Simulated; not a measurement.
# Ta2Al3: from a guess to a relaxed structure, part 3 of 4

The task: take a trial cell of Ta2Al3 to zero force and stress.

DFT PBE, scalar-relativistic, plane waves, PAW. The steps go on from the part before.

## (4) Final relaxation

The end of the coarse run is made exact in the group found at a tolerance of 0.06 Å and reduced to its primitive cell.

The input, input.yaml:

```yaml
crystal:
  lattice:
    - [4.9094972227, 0.0, 0.0]
    - [-2.4547486114, 4.2517493147, 0.0]
    - [0.0, 0.0, 4.6355761134]
  atoms:
    - { symbol: Ta, position: [0.3333333333, 0.6666666667, 0.0] }
    - { symbol: Ta, position: [0.6666666667, 0.3333333333, 0.0] }
    - { symbol: Al, position: [0.3442029383, 0.3442029383, 0.5] }
    - { symbol: Al, position: [0.6557970617, 0.0, 0.5] }
    - { symbol: Al, position: [0.0, 0.6557970617, 0.5] }
basis:
  ecutwfc: 420
kpoints:
  mp_grid: { grid: [12, 12, 8] }
hamiltonian:
  xc: pbe
scf:
  occupations: { method: gaussian, width: 0.1 }
output:
  forces: true
  stress: true
  eigenvalues: true
relax:
  adjacent_minimum: "off"
  f_tol: 0.01
  max_steps: 80
  cell: { stress_tol: 0.05 }
```

Run with:

```bash
> dft run input.yaml --threads 1 --pin off --max-ram 2560MiB --backend cpu --events-out ev --progress --plain --runs-dir out
```

What it wrote:

```text
Warning: RAYON_NUM_THREADS=1 ignored (pool sized by the plan → 1); use --threads N
Engine: dft, aarch64-unknown-linux-gnu
Pseudopotentials: kind: paw
Pseudopotential: Ta, paw, valence charge 13, recommended cutoff 420 eV (normal), Ta.paw
Pseudopotential: Al, paw, valence charge 3, recommended cutoff 420 eV (normal), Al.paw
Functional definition: PBE
  parameter kappa = 0.804
  parameter beta = 0.06672455060314922
  exchange = pbe_x(kappa = kappa, mu = beta*pi^2/3)
  correlation = pbe_c(beta = beta)
Crystal: 5 atoms, lattice volume = 96.763 Å³
Basis set: ecut = 420 eV, 1905 PW (Γ), exchange–correlation on 72×72×64 points (8 copies of the dense FFT grid, shifted against one another)
Bands: 23, of which v1, the nominal top of the filled ones, is band 18 counted from 1 (17 counted from 0)
Symmetry: 12 space group operations
Space group: P-62m (ITA 189), of the structure as read, at distance tolerance 4.6e-5 Å
k-points: 95 of 1152 (time reversal used)
Non-local potential: Ta, projectors of the file, l = 0: 3, l = 1: 2, l = 2: 2, l = 3: 1
Non-local potential: Al, projectors of the file, l = 0: 2, l = 1: 2, l = 2: 1
PAW form: soft (Blöchl's): semilocal exchange-correlation on the pseudo side does not see the compensation charge
PAW one-centre angular grid: Ta, 590 points (default); XC on 64 Gauss nodes
PAW one-centre angular grid: Al, 110 points (default); XC on 64 Gauss nodes
Initial density: superposition of atomic densities (neutral atoms: chi_scale 0, normalization atom), corrected by the library's trained network
Initial wavefunctions: pseudopotential atomic-orbital guess
Functional: x = pbe(κ = 0.804, μ = 0.2195149727645171), c = pbe(β = 0.06672455060314922)
SCF iter   1: F=—  HF=-21475.479867 eV  |F-HF|=—  |Δ(HF+E_count)|=         —  Δρ=4.09e-3  dr2=2.03e-2  ethr=1.77e-3  ⟨swp⟩=5.8  Hψ=10927  notcnv=0
preconditioner: auto → Kerker (q_TF=auto, 2.303 Å⁻¹)  [metal: Δε(μ)=0.004 eV  Ē_g=4.691 eV  σ=0.100 eV  W_gap=0.02  n_scr=20 (ndim 8)  ℏωp=16.5 eV  f_vac=0.000  D(μ)=3.65/eV (n_scr^D=26)]
SCF iter   2: F=—  HF=-21475.477657 eV  |F-HF|=—  |Δ(HF+E_count)|=   2.21e-3  Δρ=2.46e-3  dr2=8.38e-3  ethr=5.81e-5  ⟨swp⟩=1.0  Hψ=2949  notcnv=0  defer=1
SCF iter   3: F=—  HF=-21475.475950 eV  |F-HF|=—  |Δ(HF+E_count)|=   1.71e-3  Δρ=3.46e-4  dr2=2.13e-4  ethr=2.39e-5  ⟨swp⟩=2.0  Hψ=2915  notcnv=0  defer=1
SCF iter   4: F=—  HF=-21475.475952 eV  |F-HF|=—  |Δ(HF+E_count)|=   2.47e-6  Δρ=1.31e-4  dr2=3.43e-5  ethr=6.09e-7  ⟨swp⟩=2.5  Hψ=2958  notcnv=0  defer=1
SCF iter   5: F=—  HF=-21475.475963 eV  |F-HF|=—  |Δ(HF+E_count)|=   1.13e-5  Δρ=3.64e-5  dr2=2.85e-6  ethr=9.81e-8  ⟨swp⟩=2.0  Hψ=2716  notcnv=0  defer=1
SCF iter   6: F=—  HF=-21475.475964 eV  |F-HF|=—  |Δ(HF+E_count)|=   9.55e-7  Δρ=9.70e-6  dr2=1.50e-7  ethr=8.14e-9  ⟨swp⟩=2.0  Hψ=2750  notcnv=0  defer=1
SCF iter   7: F=-21475.475964 eV  HF=-21475.475964 eV  |F-HF|=3.27e-9  |Δ(HF+E_count)|=   8.19e-8  Δρ=2.20e-6  dr2=4.82e-9  ethr=2.86e-10  ⟨swp⟩=7.7  Hψ=8939  notcnv=0
SCF 1 converged in 7 iterations: F = -21475.475964 eV  dr2 = 4.82e-9
relax step   1: F+E_penalty+E_count = -21475.47596445 eV  Δ(F+E_penalty+E_count) = +0.000e0 eV  max|allowed force component| = 2.611e-2 eV/Å  Δτ_max = 0.0000 Å  P = -0.407 GPa  Ω = 96.763 Å³  (7 SCF iters, dr2 threshold 1.00e-7 eV, accepted)
Crystal: 5 atoms, lattice volume = 96.029 Å³
Basis set: ecut = 420 eV, 1869 PW (Γ), exchange–correlation on 72×72×64 points (8 copies of the dense FFT grid, shifted against one another)
Initial density: handed on by an earlier stage of this run
Initial wavefunctions: those handed on with the density
iter 1 solved again at ethr=2.61e-6 eV; its pass at ethr=3.10e-3 eV (dr2=9.14e-4 eV) is discarded
SCF iter   1: F=—  HF=-21475.476277 eV  |F-HF|=—  |Δ(HF+E_count)|=         —  Δρ=5.64e-4  dr2=9.44e-4  ethr=2.61e-6  ⟨swp⟩=2.0  Hψ=12075  notcnv=0
preconditioner: auto → Kerker (q_TF=auto, 2.306 Å⁻¹)  [metal: Δε(μ)=0.007 eV  Ē_g=4.709 eV  σ=0.100 eV  W_gap=0.04  n_scr=20 (ndim 8)  ℏωp=16.5 eV  f_vac=0.000  D(μ)=3.71/eV (n_scr^D=26)]
SCF iter   2: F=—  HF=-21475.476114 eV  |F-HF|=—  |Δ(HF+E_count)|=   1.63e-4  Δρ=3.31e-4  dr2=3.26e-4  ethr=2.61e-6  ⟨swp⟩=1.0  Hψ=2185  notcnv=0
SCF iter   3: F=—  HF=-21475.476030 eV  |F-HF|=—  |Δ(HF+E_count)|=   8.43e-5  Δρ=5.86e-5  dr2=8.32e-6  ethr=9.31e-7  ⟨swp⟩=2.1  Hψ=2836  notcnv=0
SCF iter   4: F=—  HF=-21475.476028 eV  |F-HF|=—  |Δ(HF+E_count)|=   1.65e-6  Δρ=2.04e-5  dr2=1.00e-6  ethr=2.38e-8  ⟨swp⟩=2.0  Hψ=2959  notcnv=0
iter 5 did not close the SCF: its close was put off for the readings that it lacked (scf_convergence_deferred on its scf_iter line)
SCF iter   5: F=-21475.476028 eV  HF=-21475.476028 eV  |F-HF|=7.08e-9  |Δ(HF+E_count)|=   7.15e-8  Δρ=6.51e-6  dr2=1.02e-7  ethr=2.87e-9  ⟨swp⟩=2.1  Hψ=2922  notcnv=0
SCF iter   6: F=-21475.476028 eV  HF=-21475.476028 eV  |F-HF|=3.13e-9  |Δ(HF+E_count)|=   2.63e-8  Δρ=2.07e-6  dr2=1.12e-8  ethr=2.90e-10  ⟨swp⟩=2.8  Hψ=7489  notcnv=0
SCF 2 converged in 6 iterations: F = -21475.476028 eV  dr2 = 1.12e-8
relax step   2: F+E_penalty+E_count = -21475.47602833 eV  Δ(F+E_penalty+E_count) = -6.388e-5 eV  max|allowed force component| = 1.730e-2 eV/Å  Δτ_max = 0.0019 Å  P = +0.519 GPa  Ω = 96.029 Å³  energy of the carried Pulay correction = +2.467e-4 eV  (6 SCF iters, dr2 threshold 5.00e-7 eV, rejected (line search))
Crystal: 5 atoms, lattice volume = 96.456 Å³
Basis set: ecut = 420 eV, 1881 PW (Γ), exchange–correlation on 72×72×64 points (8 copies of the dense FFT grid, shifted against one another)
iter 1 solved again at ethr=6.76e-7 eV; its pass at ethr=3.10e-3 eV (dr2=2.36e-4 eV) is discarded
SCF iter   1: F=—  HF=-21475.476698 eV  |F-HF|=—  |Δ(HF+E_count)|=         —  Δρ=2.78e-4  dr2=2.37e-4  ethr=6.76e-7  ⟨swp⟩=2.0  Hψ=12065  notcnv=0
preconditioner: auto → Kerker (q_TF=auto, 2.304 Å⁻¹)  [metal: Δε(μ)=0.010 eV  Ē_g=4.696 eV  σ=0.100 eV  W_gap=0.06  n_scr=20 (ndim 8)  ℏωp=16.5 eV  f_vac=0.000  D(μ)=3.72/eV (n_scr^D=26)]
SCF iter   2: F=—  HF=-21475.476659 eV  |F-HF|=—  |Δ(HF+E_count)|=   3.85e-5  Δρ=1.61e-4  dr2=7.95e-5  ethr=6.76e-7  ⟨swp⟩=1.0  Hψ=2185  notcnv=0
SCF iter   3: F=—  HF=-21475.476639 eV  |F-HF|=—  |Δ(HF+E_count)|=   1.98e-5  Δρ=3.08e-5  dr2=2.21e-6  ethr=2.27e-7  ⟨swp⟩=2.1  Hψ=2831  notcnv=0
SCF iter   4: F=—  HF=-21475.476643 eV  |F-HF|=—  |Δ(HF+E_count)|=   3.32e-6  Δρ=1.02e-5  dr2=2.59e-7  ethr=6.30e-9  ⟨swp⟩=2.0  Hψ=2954  notcnv=0
SCF iter   5: F=—  HF=-21475.476643 eV  |F-HF|=—  |Δ(HF+E_count)|=   2.39e-8  Δρ=3.28e-6  dr2=2.68e-8  ethr=7.40e-10  ⟨swp⟩=2.1  Hψ=2915  notcnv=0
SCF iter   6: F=—  HF=-21475.476643 eV  |F-HF|=—  |Δ(HF+E_count)|=   6.30e-9  Δρ=9.15e-7  dr2=2.01e-9  ethr=7.67e-11  ⟨swp⟩=2.0  Hψ=2859  notcnv=0
SCF iter   7: F=-21475.476643 eV  HF=-21475.476643 eV  |F-HF|=1.09e-11  |Δ(HF+E_count)|=  4.00e-10  Δρ=1.32e-7  dr2=1.87e-11  ethr=1.00e-12  ⟨swp⟩=4.0  Hψ=9403  notcnv=0
SCF 3 converged in 7 iterations: F = -21475.476643 eV  dr2 = 1.87e-11
relax step   3: F+E_penalty+E_count = -21475.47664263 eV  Δ(F+E_penalty+E_count) = -6.782e-4 eV  max|allowed force component| = 2.987e-3 eV/Å  Δτ_max = 0.0018 Å  P = +0.004 GPa  Ω = 96.456 Å³  energy of the carried Pulay correction = +1.028e-4 eV  (7 SCF iters, accepted)
Initial wavefunctions: pseudopotential atomic-orbital guess (no wavefunctions were taken with the density)
iter 1 solved again at ethr=8.66e-8 eV; its pass at ethr=3.10e-3 eV (dr2=3.03e-5 eV) is discarded
SCF iter   1: F=—  HF=-21475.476534 eV  |F-HF|=—  |Δ(HF+E_count)|=         —  Δρ=5.50e-6  dr2=1.30e-8  ethr=8.66e-8  ⟨swp⟩=3.6  Hψ=17040  notcnv=0
preconditioner: auto → Kerker (q_TF=auto, 2.304 Å⁻¹)  [metal: Δε(μ)=0.007 eV  Ē_g=4.695 eV  σ=0.100 eV  W_gap=0.04  n_scr=20 (ndim 8)  ℏωp=16.5 eV  f_vac=0.000  D(μ)=3.72/eV (n_scr^D=26)]
SCF iter   2: F=—  HF=-21475.476543 eV  |F-HF|=—  |Δ(HF+E_count)|=   9.23e-6  Δρ=2.46e-6  dr2=2.87e-9  ethr=3.73e-11  ⟨swp⟩=3.0  Hψ=4725  notcnv=0
SCF iter   3: F=—  HF=-21475.476543 eV  |F-HF|=—  |Δ(HF+E_count)|=  9.02e-10  Δρ=1.62e-6  dr2=1.19e-9  ethr=8.20e-12  ⟨swp⟩=1.0  Hψ=2187  notcnv=0
iter 4 did not close the SCF: its close was put off for the readings that it lacked (scf_convergence_deferred on its scf_iter line)
SCF iter   4: F=-21475.476543 eV  HF=-21475.476543 eV  |F-HF|=3.64e-12  |Δ(HF+E_count)|=  7.49e-10  Δρ=1.13e-7  dr2=9.88e-12  ethr=3.41e-12  ⟨swp⟩=2.1  Hψ=3047  notcnv=0
iter 5 did not close the SCF: its close was put off for the readings that it lacked (scf_convergence_deferred on its scf_iter line)
SCF iter   5: F=-21475.476543 eV  HF=-21475.476543 eV  |F-HF|=7.28e-12  |Δ(HF+E_count)|=  1.46e-11  Δρ=2.75e-8  dr2=1.20e-12  ethr=1.00e-12  ⟨swp⟩=1.0  Hψ=2185  notcnv=0
iter 6 did not close the SCF: its close was put off for the readings that it lacked (scf_convergence_deferred on its scf_iter line)
SCF iter   6: F=-21475.476543 eV  HF=-21475.476543 eV  |F-HF|=0.00e0  |Δ(HF+E_count)|=    0.00e0  Δρ=1.43e-8  dr2=2.67e-13  ethr=1.00e-12  ⟨swp⟩=1.0  Hψ=2185  notcnv=0
iter 7 did not close the SCF: its close was put off for the readings that it lacked (scf_convergence_deferred on its scf_iter line)
SCF iter   7: F=-21475.476543 eV  HF=-21475.476543 eV  |F-HF|=2.18e-11  |Δ(HF+E_count)|=  1.09e-11  Δρ=6.03e-9  dr2=5.52e-14  ethr=1.00e-12  ⟨swp⟩=1.0  Hψ=2185  notcnv=0
SCF iter   8: F=-21475.476543 eV  HF=-21475.476543 eV  |F-HF|=0.00e0  |Δ(HF+E_count)|=  7.28e-12  Δρ=2.32e-9  dr2=7.19e-15  ethr=1.00e-12  ⟨swp⟩=1.5  Hψ=4881  notcnv=0
SCF 4 converged in 8 iterations: F = -21475.476543 eV  dr2 = 7.19e-15
relax step   4: F+E_penalty+E_count = -21475.47654342 eV  Δ(F+E_penalty+E_count) = +9.921e-5 eV  max|allowed force component| = 2.994e-3 eV/Å  Δτ_max = 0.0000 Å  P = +0.003 GPa  Ω = 96.456 Å³  stress off target by 1.14e-2 GPa  SCF on the basis re-selected at this cell (its energy is not comparable with the rows above)  (8 SCF iters)
basis re-selected at this cell: Δ(F+E_penalty+E_count) = +9.921e-5 eV, ΔP = -0.002 GPa vs the last step (what re-selecting the basis moved, of the pressure what is left beyond the Pulay correction that the steps carried, after the strain that the cell walked since its last selection, with what the two solves' SCF thresholds leave and, on support functions, any second-order correction that the steps lacked; it is no measure of the basis error at this ecutwfc). This SCF's stress stands 1.14e-2 GPa from its target on what of the cell is left free (relax.cell.stress_tol is 5.00e-2 GPa) and its largest allowed force component is 2.99e-3 eV/Å (relax.f_tol is 1.00e-2 eV/Å): within both
SCF converged after 8 iterations
Free energy (F): -21475.476543 eV
Harris-Foulkes:  -21475.476543 eV  (|F-HF|=0.00e0)
Internal energy: -21475.457955 eV  (E = F + TS)
E sigma→0 (E₀):  -21475.467249 eV
Entropy (-TS):   -0.018588 eV (-3.718 meV/atom)
Fermi energy:    10.282425 eV
--- Per-component energies (eV) ---
  E_band       = -366.542886
  E_kinetic    = 797.439904
  E_local      = -2141.108125  (includes V_loc(G=0)·N_el)
  E_nonlocal   = 62.225289
  E_hartree    = 821.803791
  E_xc         = -553.786902
  E_vxc        = -491.792490  (∫ρ·V_xc dr)
  E_paw        = -18195.554708  (= ΣΔE_a)
  E_vpaw       = -236.915327  (= ΣTr[D̂ρ^β])
  E_aug_tail   = 0.000285  (compensation charges beyond the density's cutoff)
  E_ewald      = -2266.477489
  E_smearing   = -0.018588  (= −TS)
  E_closure    = -0.000000  (closes the sum)
  Σ components = -21475.476543   (vs F -21475.476543, Δ=0.00e0)
--- Forces (eV/Å), atoms counted from 1 ---
  atom   1  Ta     0.00000000     0.00000000     0.00000000
  atom   2  Ta    -0.00000000    -0.00000000     0.00000000
  atom   3  Al     0.00149714     0.00259312     0.00000000
  atom   4  Al    -0.00299428    -0.00000000     0.00000000
  atom   5  Al     0.00149714    -0.00259312     0.00000000
  max |Σ_I F_I| component: 8.33e-17 eV/Å
--- Stress (GPa, compression-positive) ---
        0.009610      -0.000000       0.000000
       -0.000000       0.009610       0.000000
        0.000000       0.000000      -0.011395
  P = ⅓ Tr σ = 0.0026 GPa (0.026 kbar)
--- Band table (eV; the first three rows and the last of 95) ---
  k-point 0: bands = ["-56.9195", "-56.8354", "-23.6453", "-23.6453", "-23.6162", "-23.4651", "-23.0751", "-23.0751", "0.9495", "7.1852", "7.5740", "8.7036", "8.7036", "8.9298", "8.9298", "8.9603", "9.1130", "9.1130", "9.6899", "11.8350", "11.8350", "12.2819", "12.2819"]
  k-point 1: bands = ["-56.9195", "-56.8354", "-23.6452", "-23.6452", "-23.6174", "-23.4656", "-23.0750", "-23.0750", "1.0752", "7.1243", "7.3575", "8.3472", "8.3472", "8.7012", "8.7832", "8.7832", "9.6687", "9.6687", "10.2975", "11.5164", "11.5164", "12.5292", "12.5292"]
  k-point 2: bands = ["-56.9195", "-56.8354", "-23.6450", "-23.6450", "-23.6201", "-23.4670", "-23.0749", "-23.0749", "1.4302", "6.0886", "7.8426", "7.8426", "7.8625", "8.8585", "8.9089", "8.9089", "10.1151", "10.1151", "10.7544", "11.0446", "11.0446", "13.1395", "13.1395"]
  k-point 94: bands = ["-56.8776", "-56.8776", "-23.7127", "-23.5467", "-23.5467", "-23.3633", "-23.3633", "-23.0018", "4.3838", "4.3838", "4.4785", "7.1633", "7.1633", "8.1191", "9.9601", "10.3032", "10.4326", "10.4326", "10.6285", "10.6285", "12.3557", "12.3557", "13.0916"]
--- Relaxed structure (3 steps of the walk, 2 accepted, 1 SCFs on fresh bases) ---
  F+E_penalty+E_count = -21475.47654342 eV   max|allowed force component| = 2.994e-3 eV/Å   (the final SCF, on the basis selected at the relaxed cell)
  cell:  # Å, volume = 96.4561 Å³
    - [4.907078221092463, 2.8853276983465494e-11, 0.0]
    - [-2.4535391105712194, 4.249654397808999, 0.0]
    - [0.0, 0.0, 4.62544176073708]
  atoms:
    - { symbol: Ta, position: [0.33333333333333337, 0.6666666666666665, 0.0] }
    - { symbol: Ta, position: [0.6666666666666667, 0.33333333333333326, 0.0] }
    - { symbol: Al, position: [0.34456610975683166, 0.34456610975683155, 0.49999999999999994] }
    - { symbol: Al, position: [0.6554338902431683, -7.316765523820285e-21, 0.49999999999999994] }
    - { symbol: Al, position: [0.0, 0.6554338902431682, 0.49999999999999994] }
```

It took 87 s on 1 thread of Arm Neoverse V1, shared host; peak memory 0.45 GiB.

Relaxation path:

| step | E - E(step 1) (eV/cell) | largest force component (eV/Å) | pressure (GPa) | volume (Å³) |
| --- | --- | --- | --- | --- |
| 1 | 0.0000 | 0.0261 | -0.41 | 96.76 |
| 2 | -0.0001 | 0.0173 | 0.52 | 96.03 |
| 3 | -0.0007 | 0.0030 | 0.00 | 96.46 |
| 4 | -0.0006 | 0.0030 | 0.00 | 96.46 |

Step 1 is the start. Step 4 repeats the geometry before it on a plane-wave basis chosen anew for that cell, so its energy need not be comparable with the rows above. Step 2 was tried and not accepted.

|  | before | after | change |
| --- | --- | --- | --- |
| a (Å) | 4.909 | 4.907 | 0.0 % |
| b (Å) | 4.909 | 4.907 | 0.0 % |
| c (Å) | 4.636 | 4.625 | -0.2 % |
| volume (Å³/atom) | 19.35 | 19.29 | -0.3 % |
| shortest distance (Å) | 2.789 | 2.787 | -0.1 % |
| space group (0.01 Å) | P-62m | P-62m | same |

The run keeps the 12 symmetry operations of the start, so it could not have lowered the symmetry.

(Part 3 of 4 ends here.)
